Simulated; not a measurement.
# MoS+ (doublet): the correlation ladder, def2-SVP

The task here is to estimate one member of a computed series from the others.

The runs use an electronic-structure code, Gaussian basis; def2-SVP, core rule «outside noble gas», up to 9 orbitals frozen.

To be run: UHF; CCSD(T) on ROHF; CCSD(T) on UHF; CISD; CCSDT(Q) on ROHF; CCSDT(Q) on UHF; CASSCF and MRCISD+Q, 11 electrons in 10 orbitals; CASSCF and NEVPT2, 11 electrons in 10 orbitals.

10 further runs of the same task are left out: 3 that didn't finish, 7 set aside as unsound or not needed.

## The geometry

The geometry is a PBE0/def2-TZVP stationary point (not a proven minimum). No spin-orbit coupling is included. Elements past krypton take def2 core potentials.

2 atoms, charge 1, spin multiplicity 2.

Atoms are counted from 1 here; the program's logs count them from 0.

Bond lengths: Mo1–S2 2.025 Å.

Set-up of the first run:

in.yaml reads:

```yaml
crystal:
  periodic: [false, false, false]
  atoms:
    - {symbol: Mo, position_ang: [0.000000, 0.000000, 0.000000]}
    - {symbol: S, position_ang: [0.000000, 0.000000, 2.024800]}
basis:
  gaussian: {orbitals: def2-SVP}
total_charge: 1
magnetization: {spin_polarized: true, initial_magnetization: 1}
hamiltonian: {xc: hf}
output: {orbitals: {seedname: orbitals}}
```

Started as:

```
$ dft run in.yaml --threads 1 --pin off --events-out ev --progress --plain --max-ram 2393MiB
```

Among the steps run: UHF; CCSD(T) on ROHF; CCSD(T) on UHF; CISD; CCSDT(Q) on ROHF; CCSDT(Q) on UHF; CASSCF and MRCISD+Q, 11 electrons in 10 orbitals; CASSCF and NEVPT2, 11 electrons in 10 orbitals.

One table of the session follows, with a row left open; its other results are not shown here.

| method | from RCCSDT(Q) (kcal/mol) |
| --- | --- |
| ROHF | +192.37 |
| UHF | +160.49 |
| RMP2 | +17.03 |
| UMP2 | +29.30 |
| RCCSD | ? |
| UCCSD | -4.50 |
| RCCSD(T) | +2.50 |
| UCCSD(T) | -19.51 |
| RCCSDT | +0.67 |
| UCCSDT | -28.67 |
| RCCSDT(Q) | 0 |
| UCCSDT(Q) | -31.90 |
| CASSCF valence | +107.76 |
| NEVPT2 valence | +21.59 |
| MRCISD valence | +6.70 |
| MRCISD+Q valence | -0.76 |

Estimate the missing values for RCCSD.

**Answer.** from RCCSDT(Q) (kcal/mol): +18.29. In the column «from RCCSDT(Q) (kcal/mol)» it lies between RMP2 (+17.03) and NEVPT2 valence (+21.59).

Not comparable, so not listed: CISD (they don't share determinant, frozen orbitals or solution with the rows shown, or repeat one).

Limits of these values: The determinant is far from a pure spin state, so its energy mixes those of several spin states (harmless only where they are near-degenerate, as at dissociation). The program flags UCCSD(T), UCCSDT(Q) as in doubt, so those rows may rest on another solution; read them beside their warnings. Warnings: spin contamination; large T1 diagnostic. Restricted and unrestricted rows rest on different reference determinants; where their highest levels disagree by more than a few hundredths of an eV, they describe different states and don't form one ladder. Warnings in the runs' records: large orbital response.

Cost: 8 timed runs behind this (inputs of 2 atoms) took 26 s to 7 min of wall time each (median 92 s), on one thread of AMD EPYC. For example: CCSD(T)/def2-SVP (2 runs), 1.7 to 3.9 min each; CCSDT(Q)/def2-SVP (2 runs), 4.4 to 7 min each. Each time covers all that its run computed. The hosts were shared, and the program was a development build.
